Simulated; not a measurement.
# K2Hg7: a trial structure relaxed

Where does K2Hg7 go from the start given, structure listed in a database for this formula (P-3m1, No. 164)?

Program: an electronic-structure code. Level of theory: DFT PBE, scalar-relativistic, plane waves, PAW. These are calculated values, not measurements.

### 1 The structure to begin with

The structure is trigonal, space group P-3m1 (No. 164). The conventional cell has a = 6.960 Å, b = 6.960 Å, c = 6.351 Å, α = 90.00°, β = 90.00°, γ = 120.00°. Around K (site symmetry 3m) lie 15 Hg at 3.62 to 4.14 Å. Around Hg (site symmetry m) lie 5 Hg at 3.04 to 3.16 Å. Hg (site symmetry -3m) is surrounded by 6 Hg at 3.04 Å.

Coordinates:

```xyz
9
Lattice="6.9597 0.0000 0.0000 -3.4798 6.0273 0.0000 0.0000 0.0000 6.3514" Properties=species:S:1:pos:R:3 pbc="T T T"
K     0.0000    4.0182    5.3363
K     3.4798    2.0091    1.0150
Hg    0.0000    2.1933    2.1092
Hg    1.5803    4.9306    2.1092
Hg   -1.5803    4.9306    2.1092
Hg    3.4798    3.8339    4.2421
Hg    5.0602    1.0967    4.2421
Hg    1.8995    1.0967    4.2421
Hg    0.0000    0.0000    0.0000
```

(A quick probe on a coarse mesh, which set the mesh and smearing, is not shown.)

### 3 Full relaxation

Input file input.yaml:

```yaml
crystal:
  lattice:
    - [6.9596783498, 0.0, 0.0]
    - [-3.4798391749, 6.0272582531, 0.0]
    - [0.0, 0.0, 6.35137457]
  atoms:
    - { symbol: K, position: [0.33333333, 0.66666667, 0.84018668] }
    - { symbol: K, position: [0.66666667, 0.33333333, 0.15981332] }
    - { symbol: Hg, position: [0.1819524, 0.36390481, 0.33209008] }
    - { symbol: Hg, position: [0.63609519, 0.8180476, 0.33209008] }
    - { symbol: Hg, position: [0.1819524, 0.8180476, 0.33209008] }
    - { symbol: Hg, position: [0.8180476, 0.63609519, 0.66790992] }
    - { symbol: Hg, position: [0.8180476, 0.1819524, 0.66790992] }
    - { symbol: Hg, position: [0.36390481, 0.1819524, 0.66790992] }
    - { symbol: Hg, position: [0.0, 0.0, 0.0] }
basis:
  ecutwfc: 420
kpoints:
  mp_grid: { grid: [6, 6, 6] }
hamiltonian:
  xc: pbe
scf:
  occupations: { method: gaussian, width: 0.1 }
output:
  forces: true
  stress: true
  eigenvalues: true
relax:
  adjacent_minimum: "off"
  f_tol: 0.01
  max_steps: 80
  cell: { stress_tol: 0.05 }
```

Command:

```bash
> dft run input.yaml --threads 1 --pin off --max-ram 2560MiB --backend cpu --events-out ev --progress --plain --runs-dir out
```

The session goes on with these runs: relaxation repeated from the new cell.

**Question.** What will these runs give?

As calculated:

Formation energies count from the elements, computed with the same settings in runs not shown here.

| quantity | value |
| --- | --- |
| cell | a = 7.149 Å, b = 7.149 Å, c = 6.506 Å, α = 90.00°, β = 90.00°, γ = 120.00° |
| space group | P-3m1 (No. 164) |
| volume | 32.00 Å³/atom |
| gap on the mesh | none (metal) |
| formation energy from the elements | -0.240 eV/atom |

**Reading.** The space group stayed P-3m1, and from the first guess the volume went from 29.60 to 32.00 Å³/atom. With -0.24 eV/atom it lies under the elements, which doesn't yet make it stable against other compounds of them. Spin-orbit coupling is left out for Hg.

Wall times with 9 atoms in the input: PBE single point, 17 s; PBE cell relaxation (2 runs), 2.4 to 7.1 min each. They ran on one thread of Arm Neoverse V1. Each time covers all that its run computed. The hosts were shared, and the program was a development build.
